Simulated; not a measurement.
# TiSi4Mo: a closer look at a trial structure

This session takes a relaxed cell of TiSi4Mo and sets out to see whether it has a gap, which orbitals make up the states near it and how charge is shared, tighten the relaxation and test it by its phonons.

Program: an electronic-structure code. Level of theory: DFT PBE, scalar-relativistic, plane waves, PAW. These are calculated values, not measurements.

2 further runs of the same task are left out: 1 that didn't finish, 1 set aside as unsound or not needed.

## 1. Starting point

Symmetry: P4/mmm, No. 123, tetragonal system. Conventional cell: a = 3.204 Å, b = 3.204 Å, c = 8.121 Å, α = 90.00°, β = 90.00°, γ = 90.00°. Ti (site symmetry 4/mmm) has 10 Si at 2.67 to 2.73 Å as nearest neighbours. Si (site symmetry 4mm) is surrounded by 5 Si at 2.62 to 2.66 Å and 4 Mo at 2.63 Å and 1 Ti at 2.73 Å. Si (site symmetry 4mm) has 5 Si at 2.62 to 2.81 Å and 1 Mo at 2.65 Å and 4 Ti at 2.67 Å as nearest neighbours. Around Mo (site symmetry 4/mmm) lie 10 Si at 2.63 to 2.65 Å.

As a file:

```cif
data_structure
_symmetry_space_group_name_H-M 'P4/mmm'
_symmetry_Int_Tables_number 123
_cell_length_a 3.2044
_cell_length_b 3.2044
_cell_length_c 8.1210
_cell_angle_alpha 90.000
_cell_angle_beta 90.000
_cell_angle_gamma 90.000
_cell_volume 83.39
loop_
_atom_site_label
_atom_site_type_symbol
_atom_site_symmetry_multiplicity
_atom_site_Wyckoff_symbol
_atom_site_fract_x
_atom_site_fract_y
_atom_site_fract_z
_atom_site_occupancy
Ti1 Ti 1 a 0.00000 0.00000 0.00000 1
Si1 Si 2 g 0.00000 0.00000 0.33632 1
Si2 Si 2 h 0.50000 0.50000 0.82669 1
Mo1 Mo 1 d 0.50000 0.50000 0.50000 1
```

It is the end of an earlier relaxation with the same method, from a generated guess; it is a trial structure. At a tolerance of 0.05 Å it has space group P4/mmm (No. 123); it has 13.90 Å³/atom, an uncorrected energy of -0.45 eV/atom over the elements.

## 2. Static run: bands, density of states and charges

input.yaml

```yaml
crystal:
  lattice:
    - [3.2043809793, 0.0, 0.0]
    - [0.0, 3.2043809793, 0.0]
    - [0.0, 0.0, 8.1209861514]
  atoms:
    - { symbol: Ti, position: [0.0, 0.0, 0.0] }
    - { symbol: Si, position: [0.0, 0.0, 0.3363212888] }
    - { symbol: Si, position: [0.5, 0.5, 0.8266881374] }
    - { symbol: Si, position: [0.0, 0.0, 0.6636787112] }
    - { symbol: Si, position: [0.5, 0.5, 0.1733118626] }
    - { symbol: Mo, position: [0.5, 0.5, 0.5] }
basis:
  ecutwfc: 420
kpoints:
  mp_grid: { grid: [12, 12, 6] }
  band_path:
    path:
      - [[0.0, 0.0, 0.0], [0.0, 0.5, 0.0], [0.5, 0.5, 0.0], [0.0, 0.0, 0.0], [0.0, 0.0, 0.5], [0.0, 0.5, 0.5], [0.5, 0.5, 0.5], [0.0, 0.0, 0.5]]
      - [[0.0, 0.5, 0.0], [0.0, 0.5, 0.5]]
      - [[0.5, 0.5, 0.0], [0.5, 0.5, 0.5]]
    npoints: 14
hamiltonian:
  xc: pbe
scf:
  occupations: { method: gaussian, width: 0.1 }
  n_extra_bands: 15
output:
  forces: true
  stress: true
  eigenvalues: true
  populations: true
  dos: { projected: true, de: 0.02, nscf_kmesh: { grid: [15, 15, 8] } }
  bader: true
```

Run with:

```bash
dft run input.yaml --threads 1 --pin off --max-ram 2560MiB --backend cpu --events-out ev --progress --plain --runs-dir out
```

The log of the run:

```text
Warning: RAYON_NUM_THREADS=1 ignored (pool sized by the plan → 1); use --threads N
scf.n_extra_bands = 15 over 21 filled bands (N_el = 42.0): the run solves 36 bands
Engine: dft, x86_64-unknown-linux-gnu
Pseudopotentials: kind: paw
Pseudopotential: Ti, paw, valence charge 12, recommended cutoff 420 eV (normal), Ti.paw
Pseudopotential: Si, paw, valence charge 4, recommended cutoff 420 eV (normal), Si.paw
Pseudopotential: Mo, paw, valence charge 14, recommended cutoff 420 eV (normal), Mo.paw
Functional definition: PBE
  parameter kappa = 0.804
  parameter beta = 0.06672455060314922
  exchange = pbe_x(kappa = kappa, mu = beta*pi^2/3)
  correlation = pbe_c(beta = beta)
Crystal: 6 atoms, lattice volume = 83.387 Å³
Basis set: ecut = 420 eV, 1643 PW (Γ), exchange–correlation on 48×48×120 points (8 copies of the dense FFT grid, shifted against one another)
Bands: 36, of which v1, the nominal top of the filled ones, is band 21 counted from 1 (20 counted from 0)
Symmetry: 16 space group operations
Space group: P4/mmm (ITA 123), of the structure as read, at distance tolerance 4.4e-5 Å
k-points: 112 of 864
Non-local potential: Ti, projectors of the file, l = 0: 3, l = 1: 2, l = 2: 3, l = 3: 1
Non-local potential: Si, projectors of the file, l = 0: 2, l = 1: 2, l = 2: 2
Non-local potential: Mo, projectors of the file, l = 0: 3, l = 1: 2, l = 2: 2, l = 3: 1
PAW form: soft (Blöchl's): semilocal exchange-correlation on the pseudo side does not see the compensation charge
PAW one-centre angular grid: Ti, 590 points (default); XC on 64 Gauss nodes
PAW one-centre angular grid: Si, 110 points (default); XC on 64 Gauss nodes
PAW one-centre angular grid: Mo, 590 points (default); XC on 64 Gauss nodes
Initial density: superposition of atomic densities (neutral atoms: chi_scale 0, normalization atom), corrected by the library's trained network
Initial wavefunctions: pseudopotential atomic-orbital guess
Functional: x = pbe(κ = 0.804, μ = 0.2195149727645171), c = pbe(β = 0.06672455060314922)
SCF iter   1: F=—  HF=-10001.635831 eV  |F-HF|=—  |Δ(HF+E_count)|=         —  Δρ=8.46e-3  dr2=3.73e-1  ethr=1.77e-3  ⟨swp⟩=5.1  Hψ=17280  notcnv=0  defer=126
preconditioner: auto → Kerker (q_TF=auto, 2.434 Å⁻¹)  [metal: Δε(μ)=0.018 eV  Ē_g=8.908 eV  σ=0.100 eV  W_gap=0.10  n_scr=18 (ndim 8)  ℏωp=20.7 eV  f_vac=0.000  D(μ)=2.38/eV (n_scr^D=16)]
SCF iter   2: F=—  HF=-10001.618790 eV  |F-HF|=—  |Δ(HF+E_count)|=   1.70e-2  Δρ=5.20e-3  dr2=1.65e-1  ethr=8.88e-4  ⟨swp⟩=1.0  Hψ=4928  notcnv=0  defer=212
SCF iter   3: F=—  HF=-10001.605263 eV  |F-HF|=—  |Δ(HF+E_count)|=   1.35e-2  Δρ=8.94e-4  dr2=8.09e-4  ethr=3.94e-4  ⟨swp⟩=1.3  Hψ=3309  notcnv=0  defer=212
SCF iter   4: F=—  HF=-10001.605202 eV  |F-HF|=—  |Δ(HF+E_count)|=   6.10e-5  Δρ=1.70e-4  dr2=1.35e-4  ethr=1.93e-6  ⟨swp⟩=2.0  Hψ=4275  notcnv=0  defer=212
SCF iter   5: F=—  HF=-10001.605188 eV  |F-HF|=—  |Δ(HF+E_count)|=   1.36e-5  Δρ=3.36e-5  dr2=1.65e-6  ethr=3.21e-7  ⟨swp⟩=1.5  Hψ=3563  notcnv=0  defer=212
SCF iter   6: F=—  HF=-10001.605191 eV  |F-HF|=—  |Δ(HF+E_count)|=   2.69e-6  Δρ=9.71e-6  dr2=1.23e-7  ethr=2.38e-10  ⟨swp⟩=9.7  Hψ=20323  notcnv=0
SCF iter   7: F=-10001.605191 eV  HF=-10001.605191 eV  |F-HF|=1.14e-9  |Δ(HF+E_count)|=   1.73e-8  Δρ=1.38e-6  dr2=1.77e-9  ethr=2.38e-10  ⟨swp⟩=3.2  Hψ=9223  notcnv=0
SCF 1 converged in 7 iterations: F = -10001.605191 eV  dr2 = 1.77e-9
NSCF: frozen V_eff on 129 k-points
NSCF: frozen V_eff on 180 k-points
SCF converged after 7 iterations
Free energy (F): -10001.605191 eV
Harris-Foulkes:  -10001.605191 eV  (|F-HF|=1.14e-9)
Internal energy: -10001.593234 eV  (E = F + TS)
E sigma→0 (E₀):  -10001.599213 eV
Entropy (-TS):   -0.011957 eV (-1.993 meV/atom)
Fermi energy:    13.794528 eV
--- Per-component energies (eV) ---
  E_band       = -167.586784
  E_kinetic    = 888.031811
  E_local      = -2213.991019  (includes V_loc(G=0)·N_el)
  E_nonlocal   = 250.626395
  E_hartree    = 890.119971
  E_xc         = -509.183058
  E_vxc        = -548.182011  (∫ρ·V_xc dr)
  E_paw        = -6299.363896  (= ΣΔE_a)
  E_vpaw       = -324.311287  (= ΣTr[D̂ρ^β])
  E_aug_tail   = 0.000185  (compensation charges beyond the density's cutoff)
  E_ewald      = -3007.833623
  E_smearing   = -0.011957  (= −TS)
  E_closure    = -0.000000  (closes the sum)
  Σ components = -10001.605191   (vs F -10001.605191, Δ=0.00e0)
--- Forces (eV/Å), atoms counted from 1 ---
  atom   1  Ti     0.00000000     0.00000000     0.00000000
  atom   2  Si    -0.00000000     0.00000000    -0.00807893
  atom   3  Si     0.00000000     0.00000000    -0.00434074
  atom   4  Si     0.00000000     0.00000000     0.00807893
  atom   5  Si    -0.00000000     0.00000000     0.00434074
  atom   6  Mo     0.00000000    -0.00000000    -0.00000000
  max |Σ_I F_I| component: 9.09e-29 eV/Å
--- Stress (GPa, compression-positive) ---
        0.001004       0.000000       0.000000
        0.000000       0.001004      -0.000000
        0.000000      -0.000000      -0.034673
  P = ⅓ Tr σ = -0.0109 GPa (-0.109 kbar)
--- Band table (eV; the first three rows and the last of 112) ---
  k-point 0: bands = ["-46.6981", "-42.3890", "-20.8552", "-20.7439", "-20.7439", "-18.7206", "-18.6161", "-18.6161", "1.0891", "2.6025", "4.6540", "8.5063", "10.3428", "10.9149", "12.0583", "12.0583", "12.7458", "13.0622", "13.9194", "13.9194", "14.5338", "14.5338", "14.6088", "16.0660", "17.2551", "17.5965", "17.8968", "18.0798", "18.0798", "18.3757", "18.7484", "18.7484", "18.9917", "19.8431", "22.5796", "23.5271"]
  k-point 1: bands = ["-46.6981", "-42.3890", "-20.8552", "-20.7439", "-20.7439", "-18.7206", "-18.6161", "-18.6161", "1.1486", "2.4229", "4.9150", "8.0837", "10.7377", "10.9178", "12.0850", "12.0850", "12.7825", "13.0487", "13.6748", "13.6748", "14.6091", "14.8726", "14.8726", "16.0654", "16.7772", "17.5175", "17.5756", "17.5756", "17.7148", "18.4997", "19.2562", "19.2562", "19.6311", "19.6377", "22.6215", "22.6215"]
  k-point 2: bands = ["-46.6981", "-42.3890", "-20.8552", "-20.7439", "-20.7439", "-18.7206", "-18.6161", "-18.6161", "1.3165", "2.0663", "5.5064", "7.3113", "10.9238", "11.3670", "12.1464", "12.1464", "12.8640", "13.0219", "13.3792", "13.3792", "14.6096", "15.4661", "15.4661", "16.0644", "16.2835", "16.6222", "16.8550", "16.8550", "18.0422", "19.1575", "19.2087", "19.9816", "19.9816", "20.0096", "21.7716", "21.7716"]
  k-point 111: bands = ["-46.6635", "-42.3618", "-20.9525", "-20.9525", "-20.7978", "-18.7560", "-18.7560", "-18.6802", "5.3516", "6.6210", "8.0527", "8.0527", "8.0877", "8.5139", "8.5759", "8.5759", "11.3773", "11.7726", "12.1501", "12.1501", "12.8363", "12.8363", "14.2348", "14.9175", "16.4017", "17.1650", "17.8570", "17.8570", "18.0217", "18.0217", "18.2306", "18.3894", "19.0869", "19.5528", "23.8264", "23.9911"]
--- Löwdin populations: 6 sites ---
  site symbol       q [e]
     0     Ti     11.5789
     1     Si      3.9100
     2     Si      4.0730
     3     Si      3.9100
     4     Si      4.0730
     5     Mo     14.0112
  spilling = 0.010572 (of n_electrons = 42.000000)
--- Bader charges: 6 sites ---
  site symbol  charge [e]  shift [e]
     0     Ti      1.1425     0.0066
     1     Si     -0.1729     0.0013
     2     Si     -0.4941     0.0023
     3     Si     -0.1727     0.0013
     4     Si     -0.4941     0.0023
     5     Mo      0.1913     0.0045
  estimated error of the sums over rays = 7.5e-4 e
```

It took 98 s on 1 thread of Intel Xeon Platinum 8375C at 2.90GHz (Ice Lake), shared host; peak memory 0.67 GiB.

Site by site:

```csv
atom,Löwdin electrons,Bader charge (e),Bader volume (Å³)
Ti1,11.58,+1.14,10.2
Si2,3.91,-0.17,13.6
Si3,4.07,-0.49,15.6
Si4,3.91,-0.17,13.6
Si5,4.07,-0.49,15.6
Mo6,14.01,+0.19,14.7
```

The Löwdin counts miss 0.44 of the 42 electrons, which the atomic orbitals do not span, so they are no charges.

bands.tsv at the labelled points (eV, zero at the Fermi level; the bands nearest the Fermi level):

```tsv
point	band 18	band 19	band 20	band 21	band 22	band 23	band 24	band 25
Γ	-0.73	0.12	0.12	0.74	0.74	0.81	2.27	3.46
X	-1.53	-1.20	-0.30	-0.12	1.21	2.24	2.74	3.76
M	-3.32	-1.87	-1.87	-0.72	-0.72	2.61	2.94	3.04
Γ	-0.73	0.12	0.12	0.74	0.74	0.81	2.27	3.46
Z	-0.79	-0.54	-0.54	0.81	2.27	2.31	2.31	2.36
R	-1.83	-0.74	-0.57	0.29	1.38	2.56	3.24	3.60
A	-2.02	-1.64	-1.64	-0.96	-0.96	0.44	1.12	2.61
Z	-0.79	-0.54	-0.54	0.81	2.27	2.31	2.31	2.36
X	-1.53	-1.20	-0.30	-0.12	1.21	2.24	2.74	3.76
R	-1.83	-0.74	-0.57	0.29	1.38	2.56	3.24	3.60
M	-3.32	-1.87	-1.87	-0.72	-0.72	2.61	2.94	3.04
A	-2.02	-1.64	-1.64	-0.96	-0.96	0.44	1.12	2.61
```

Counts of states by energy window (eV from the Fermi level), total and by projection:

```
from  to  total  Ti 3d  Si 3s  Si 3p  Mo 4d
  -8  -7   1.88   0.10   0.85   0.60   0.23
  -7  -6   1.05   0.07   0.40   0.38   0.15
  -6  -5   1.69   0.09   0.20   1.03   0.25
  -5  -4   2.33   0.15   0.22   1.50   0.34
  -4  -3   2.06   0.13   0.32   0.89   0.58
  -3  -2   3.57   0.26   0.33   1.52   1.24
  -2  -1   5.12   0.82   0.23   2.12   1.73
  -1   0   3.82   1.47   0.16   1.19   0.82
   0   1   1.85   0.88   0.08   0.41   0.42
   1   2   2.05   0.71   0.21   0.53   0.52
   2   3   4.45   1.52   0.59   0.86   1.22
   3   4   4.59   1.60   0.53   1.18   0.64
   4   5   4.31   0.90   0.47   1.46   0.47
   5   6   3.56   0.43   0.32   1.50   0.29
```

A further 20 or so states lie below the table's range.

(Continued in part 2 of 3.)
